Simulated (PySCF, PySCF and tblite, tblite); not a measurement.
# C6H9O+: a path driven as pyramidal inversion, and NMR exchange, part 2 of 2

PySCF and tblite. Atoms count from 0.

## 7. Shieldings, saddle of leg 1: B3LYP/pcSseg-1

Job settings and geometry (Å):

```
{"job": {"kind": "nmr", "xc": "B3LYP", "basis": "pcSseg-1", "pop": false}, "charge": 1, "multiplicity": 1}
C      3.096549    -0.722142    -0.732269
C      2.104977    -0.627883    -0.069521
C      0.892665    -0.502263     0.707642
C      0.225555     0.893828     0.657954
O     -0.916051     0.285392     0.011858
C     -2.151664     0.808604    -0.483951
C     -0.381818    -1.056697     0.026477
H      3.979519    -0.815291    -1.293959
H      1.054165    -0.879459     1.718019
H     -0.033010     1.337825     1.622108
H      0.724058     1.625152     0.016255
H     -2.986195     0.425338     0.108389
H     -2.108615     1.893805    -0.400871
H     -2.271842     0.527019    -1.532317
H     -0.236824    -1.455672    -0.981040
H     -0.991469    -1.737555     0.625226
```

Standard output:

```text
coarse grid: 13184 points
cycle   1  E = -308.7267548934  dE =  1.272e+00  |g| = 4.354e-01  |ddm| = 3.585e+00
cycle   2  E = -308.7027506431  dE =  2.400e-02  |g| = 5.213e-01  |ddm| = 1.059e+00
cycle   3  E = -308.7653657179  dE = -6.262e-02  |g| = 1.810e-01  |ddm| = 5.607e-01
cycle   4  E = -308.7726370062  dE = -7.271e-03  |g| = 6.184e-02  |ddm| = 1.569e-01
cycle   5  E = -308.7735292319  dE = -8.922e-04  |g| = 1.242e-02  |ddm| = 4.559e-02
cycle   6  E = -308.7735590157  dE = -2.978e-05  |g| = 4.434e-03  |ddm| = 1.304e-02
cycle   7  E = -308.7735623617  dE = -3.346e-06  |g| = 1.233e-03  |ddm| = 3.488e-03
final grid: 126808 points
cycle   8  E = -308.8433317275  dE = -3.428e-05  |g| = 8.647e-03  |ddm| = 3.253e-02
cycle   9  E = -308.8433196422  dE =  1.209e-05  |g| = 1.226e-02  |ddm| = 1.154e-02
cycle  10  E = -308.8433455218  dE = -2.588e-05  |g| = 1.504e-03  |ddm| = 6.830e-03
cycle  11  E = -308.8433459881  dE = -4.663e-07  |g| = 3.396e-04  |ddm| = 1.208e-03
cycle  12  E = -308.8433460060  dE = -1.787e-08  |g| = 2.088e-04  |ddm| = 3.494e-04
cycle  13  E = -308.8433460165  dE = -1.058e-08  |g| = 3.042e-05  |ddm| = 1.530e-04
cycle  14  E = -308.8433460168  dE = -2.148e-10  |g| = 7.902e-06  |ddm| = 3.745e-05
converged SCF energy = -308.8433460168

GIAO shielding tensors (ppm)
atom      isotropic    diamagn.    paramagn.     s11        s22        s33       span
  0 C       91.921     256.290    -164.369     18.261     21.786    235.716    217.456
  1 C      105.014     257.238    -152.223      8.505     10.752    295.785    287.280
  2 C      154.571     255.203    -100.632    142.658    154.637    166.418     23.760
  3 C       78.239     248.489    -170.250     25.523     60.082    149.113    123.590
  4 O      334.783     405.368     -70.584    216.924    360.770    426.656    209.732
  5 C      112.124     243.319    -131.195     72.905     77.137    186.330    113.425
  6 C       80.194     248.470    -168.276     31.535     60.502    148.545    117.010
  7 H       29.122      32.952      -3.830     24.383     24.549     38.435     14.052
  8 H       27.516      27.854      -0.339     21.892     27.888     32.766     10.874
  9 H       25.698      29.600      -3.902     22.559     25.133     29.401      6.842
 10 H       25.983      29.949      -3.966     22.106     26.192     29.651      7.545
 11 H       27.254      26.837       0.417     23.465     24.754     33.543     10.078
 12 H       27.563      27.355       0.208     24.316     24.584     33.789      9.472
 13 H       27.320      27.654      -0.334     23.562     24.913     33.486      9.924
 14 H       26.084      29.886      -3.802     22.260     26.279     29.711      7.451
 15 H       25.801      29.590      -3.789     22.727     25.209     29.468      6.742
```

Wall time 17 s (1 thread of AMD EPYC 7R13, shared host); peak memory 0.79 GiB.

In short: HOMO -11.79 eV, LUMO -4.97 eV.

## 8. Shieldings, end: B3LYP/pcSseg-1

Job settings and geometry (Å):

```
{"job": {"kind": "nmr", "xc": "B3LYP", "basis": "pcSseg-1", "pop": false}, "charge": 1, "multiplicity": 1}
C      3.153503    -0.780111    -0.596686
C      2.108899    -0.664772    -0.025216
C      0.835514    -0.518028     0.645141
C      0.219320     0.892239     0.555509
O     -0.734854     0.419930    -0.452705
C     -2.106949     0.810281    -0.324716
C     -0.381659    -0.977158    -0.182052
H      4.079712    -0.890850    -1.079992
H      0.895640    -0.934125     1.651346
H     -0.278142     1.230040     1.465572
H      0.852627     1.679708     0.143833
H     -2.517548     0.552338     0.654230
H     -2.161168     1.888274    -0.479663
H     -2.670164     0.305435    -1.110191
H     -0.171125    -1.505960    -1.113039
H     -1.153177    -1.492598     0.391373
```

Standard output:

```text
coarse grid: 13184 points
cycle   1  E = -308.7252212288  dE =  1.266e+00  |g| = 4.554e-01  |ddm| = 3.606e+00
cycle   2  E = -308.7003939680  dE =  2.483e-02  |g| = 5.368e-01  |ddm| = 1.115e+00
cycle   3  E = -308.7671612879  dE = -6.677e-02  |g| = 1.906e-01  |ddm| = 6.005e-01
cycle   4  E = -308.7752078224  dE = -8.047e-03  |g| = 6.473e-02  |ddm| = 1.628e-01
cycle   5  E = -308.7761877763  dE = -9.800e-04  |g| = 1.263e-02  |ddm| = 4.841e-02
cycle   6  E = -308.7762175605  dE = -2.978e-05  |g| = 5.367e-03  |ddm| = 1.174e-02
cycle   7  E = -308.7762224481  dE = -4.888e-06  |g| = 1.426e-03  |ddm| = 3.688e-03
final grid: 126808 points
cycle   8  E = -308.8463441327  dE = -3.402e-05  |g| = 9.116e-03  |ddm| = 3.378e-02
cycle   9  E = -308.8463258067  dE =  1.833e-05  |g| = 1.395e-02  |ddm| = 1.197e-02
cycle  10  E = -308.8463593545  dE = -3.355e-05  |g| = 1.625e-03  |ddm| = 7.045e-03
cycle  11  E = -308.8463599124  dE = -5.579e-07  |g| = 3.821e-04  |ddm| = 1.286e-03
cycle  12  E = -308.8463599366  dE = -2.424e-08  |g| = 2.188e-04  |ddm| = 3.916e-04
cycle  13  E = -308.8463599482  dE = -1.155e-08  |g| = 3.108e-05  |ddm| = 1.577e-04
cycle  14  E = -308.8463599484  dE = -2.150e-10  |g| = 8.359e-06  |ddm| = 3.949e-05
converged SCF energy = -308.8463599484

GIAO shielding tensors (ppm)
atom      isotropic    diamagn.    paramagn.     s11        s22        s33       span
  0 C       92.850     256.653    -163.804     19.284     20.413    238.852    219.568
  1 C      104.629     257.363    -152.734      7.758     11.184    294.944    287.187
  2 C      156.068     253.027     -96.959    146.751    153.794    167.660     20.910
  3 C       77.062     250.102    -173.041     28.995     51.875    150.316    121.321
  4 O      305.062     401.187     -96.125    239.970    317.873    357.344    117.374
  5 C      106.938     244.470    -137.532     66.641     73.760    180.414    113.773
  6 C       77.002     250.108    -173.105     29.021     51.781    150.205    121.184
  7 H       29.161      33.108      -3.946     24.390     24.502     38.593     14.203
  8 H       27.777      27.787      -0.010     21.533     28.591     33.206     11.673
  9 H       26.045      30.790      -4.745     22.536     26.215     29.385      6.849
 10 H       25.882      29.229      -3.346     22.132     25.703     29.813      7.681
 11 H       27.690      28.410      -0.720     24.813     25.359     32.898      8.085
 12 H       27.352      26.990       0.362     23.672     24.585     33.798     10.126
 13 H       27.348      26.996       0.352     23.666     24.583     33.796     10.131
 14 H       25.882      29.252      -3.371     22.129     25.711     29.804      7.675
 15 H       26.044      30.806      -4.762     22.538     26.216     29.378      6.840
```

Wall time 16 s (1 thread of AMD EPYC 7R13, shared host); peak memory 0.82 GiB.

This run: HOMO -11.80 eV, LUMO -4.98 eV.

## 9. Kinetics and line shapes

Job settings and geometry (Å):

```
{"job": {"smiles": "C#CC1C[O+](C)C1", "charge": 1, "mult": 1, "motion": "inversion", "what": "onium", "atoms": [4], "drives": [{"terms": [["t", [6, 3, 5, 4], 0.3333333333333333], ["t", [3, 5, 6, 4], 0.3333333333333333], ["t", [5, 6, 3, 4], 0.3333333333333333]], "neg": true, "n": 8}], "study": "path", "level": {"kind": "nmr", "xc": "B3LYP", "basis": "pcSseg-1"}, "fields": [90, 250, 300], "first": 2, "seed": 736, "kind": "path"}, "charge": 1, "multiplicity": 1}
C      2.918866    -0.706122    -0.897196
C      2.005191    -0.602602    -0.131744
C      0.878931    -0.464875     0.763209
C      0.162969     0.900162     0.740311
O     -1.122825     0.238615     0.493324
C     -1.959322     0.761536    -0.546458
C     -0.456338    -1.046790     0.258424
H      3.737645    -0.807687    -1.547579
H      1.151826    -0.799425     1.764818
H      0.127353     1.466520     1.671508
H      0.464884     1.541839    -0.089334
H     -2.822731     0.102291    -0.640694
H     -2.294884     1.751513    -0.236242
H     -1.431854     0.826741    -1.500743
H     -0.445256    -1.320529    -0.798074
H     -0.922054    -1.832243     0.854477
```

Standard output:

```text
stationary points (kcal/mol above the start)
  n  kind          group   xTB      DFT    lowest mode
  0  minimum      Cs       0.00     0.00      49.9
  1  saddle       C1       9.41     2.88    -382.1
  2  minimum      Cs       0.52     0.64      58.7

GFN2-xTB energies: T/K, barrier G, reaction G (kcal/mol), k forward, k back (1/s)
 150.00     8.19     0.51       7.18       39.4
 200.00     8.15     0.51   1.03e+04   3.69e+04
 250.00     8.13     0.51   8.16e+05   2.28e+06
 298.15     8.12     0.51   1.38e+07   3.27e+07
 350.00     8.13     0.51   1.22e+08   2.54e+08
 400.00     8.16     0.51   5.81e+08    1.1e+09
 500.00     8.25     0.51   5.14e+09    8.6e+09

B3LYP/pcSseg-1 + D3(BJ) energies: T/K, barrier G, reaction G (kcal/mol), k forward, k back (1/s)
 150.00     1.67     0.62   2.32e+10   1.87e+11
 200.00     1.63     0.62   1.39e+11   6.69e+11
 250.00     1.60     0.62   4.14e+11   1.46e+12
 298.15     1.60     0.63   8.41e+11   2.42e+12
 350.00     1.61     0.63   1.45e+12   3.56e+12
 400.00     1.63     0.63   2.14e+12    4.7e+12
 500.00     1.73     0.63   3.66e+12   6.88e+12
```

Barriers by level (kcal/mol; entropies in cal/(mol K)). Zero-point and thermal terms come from xTB in every row. ΔG‡ leaves symmetry out; the rate counts equivalent paths (a factor of 2); effective ΔG‡, where given, is the barrier that would give that rate by Eyring's equation alone:

```csv
level,ΔE‡,with zero-point,ΔH‡,ΔS‡,ΔG‡ (298 K),ΔE of reaction,k at 298 K (1/s),effective ΔG‡
GFN2-xTB,9.41,8.35,8.35,0.8,8.12,0.52,1.4e+07,7.71
B3LYP/pcSseg-1 + D3(BJ),2.88,1.82,1.83,0.8,1.60,0.64,8.4e+11,1.18
```

Sites that the driver pairs across this motion, and where their lines would merge (no couplings; faster rotations, inversion at nitrogen or exchange between molecules can average them sooner):

| nucleus | sites: shielding (ppm) | proton frequency (MHz) | spread (Hz) | coalescence (K) | lines at 298 K |
| --- | --- | --- | --- | --- | --- |
| 17O | O4: 310.1; O4 (end): 305.1 | 300 | 203 | below 40 | – |
| 1H | H9, H15: 25.62; H9, H15 (end): 26.05 | 300 | 128 | below 40 | – |
| 1H | H10, H14: 26.28; H10, H14 (end): 25.88 | 300 | 118 | below 40 | – |
| 13C | C5: 105.7; C5 (end): 106.9 | 300 | 91 | below 40 | – |
| 13C | C0: 91.7; C0 (end): 92.8 | 300 | 90 | below 40 | – |
| 13C | C2: 157.2; C2 (end): 156.1 | 300 | 88 | below 40 | – |
| 1H | H8: 27.53; H8 (end): 27.78 | 300 | 75 | below 40 | – |
| 13C | C1: 105.5; C1 (end): 104.6 | 300 | 62 | below 40 | – |

Rows that set an atom against itself at the end compare its shielding in the two forms.

Lines of quadrupolar nuclei are broad, so their coalescence could hardly be seen.

## 10. Nudged elastic band, band settings drawn wide

Job settings and geometry (Å):

```
{"job": {"images": 5, "spring": 3.0, "start": "scan", "climb": true, "fmax": 0.1, "method": "GFN2-xTB", "steps": 200, "xc": "GFN2-xTB", "basis": "xTB", "kind": "neb"}, "charge": 1, "multiplicity": 1}
C      2.918866    -0.706122    -0.897196
C      2.005191    -0.602602    -0.131744
C      0.878931    -0.464875     0.763209
C      0.162969     0.900162     0.740311
O     -1.122825     0.238615     0.493324
C     -1.959322     0.761536    -0.546458
C     -0.456338    -1.046790     0.258424
H      3.737645    -0.807687    -1.547579
H      1.151826    -0.799425     1.764818
H      0.127353     1.466520     1.671508
H      0.464884     1.541839    -0.089334
H     -2.822731     0.102291    -0.640694
H     -2.294884     1.751513    -0.236242
H     -1.431854     0.826741    -1.500743
H     -0.445256    -1.320529    -0.798074
H     -0.922054    -1.832243     0.854477
```

Standard output:

```text
image   E - E0 / eV
  0       0.0000
  1       0.4280
  2       0.1330
  3       0.0939
  4       0.0226
```

The highest point is number 1, 9.9 kcal/mol above the first.

## 11. Results

The summary covers parts 1 to 2.

```
                         quantity                             value
barrier (B3LYP/pcSseg-1 + D3(BJ))  ΔE‡ 2.9, ΔG‡(298 K) 1.6 kcal/mol
               barrier (GFN2-xTB)                  ΔE‡ 9.4 kcal/mol
                    rate at 298 K                       8.4e+11 s⁻¹
                  end of the path       0.6 kcal/mol from the start
```

In words: DFT puts the top 2.9 kcal/mol above the start (xTB: 9.4); the rate from the DFT barrier is 8.4e+11 s⁻¹ at 298 K. An error of 1.4 kcal/mol changes that rate tenfold.
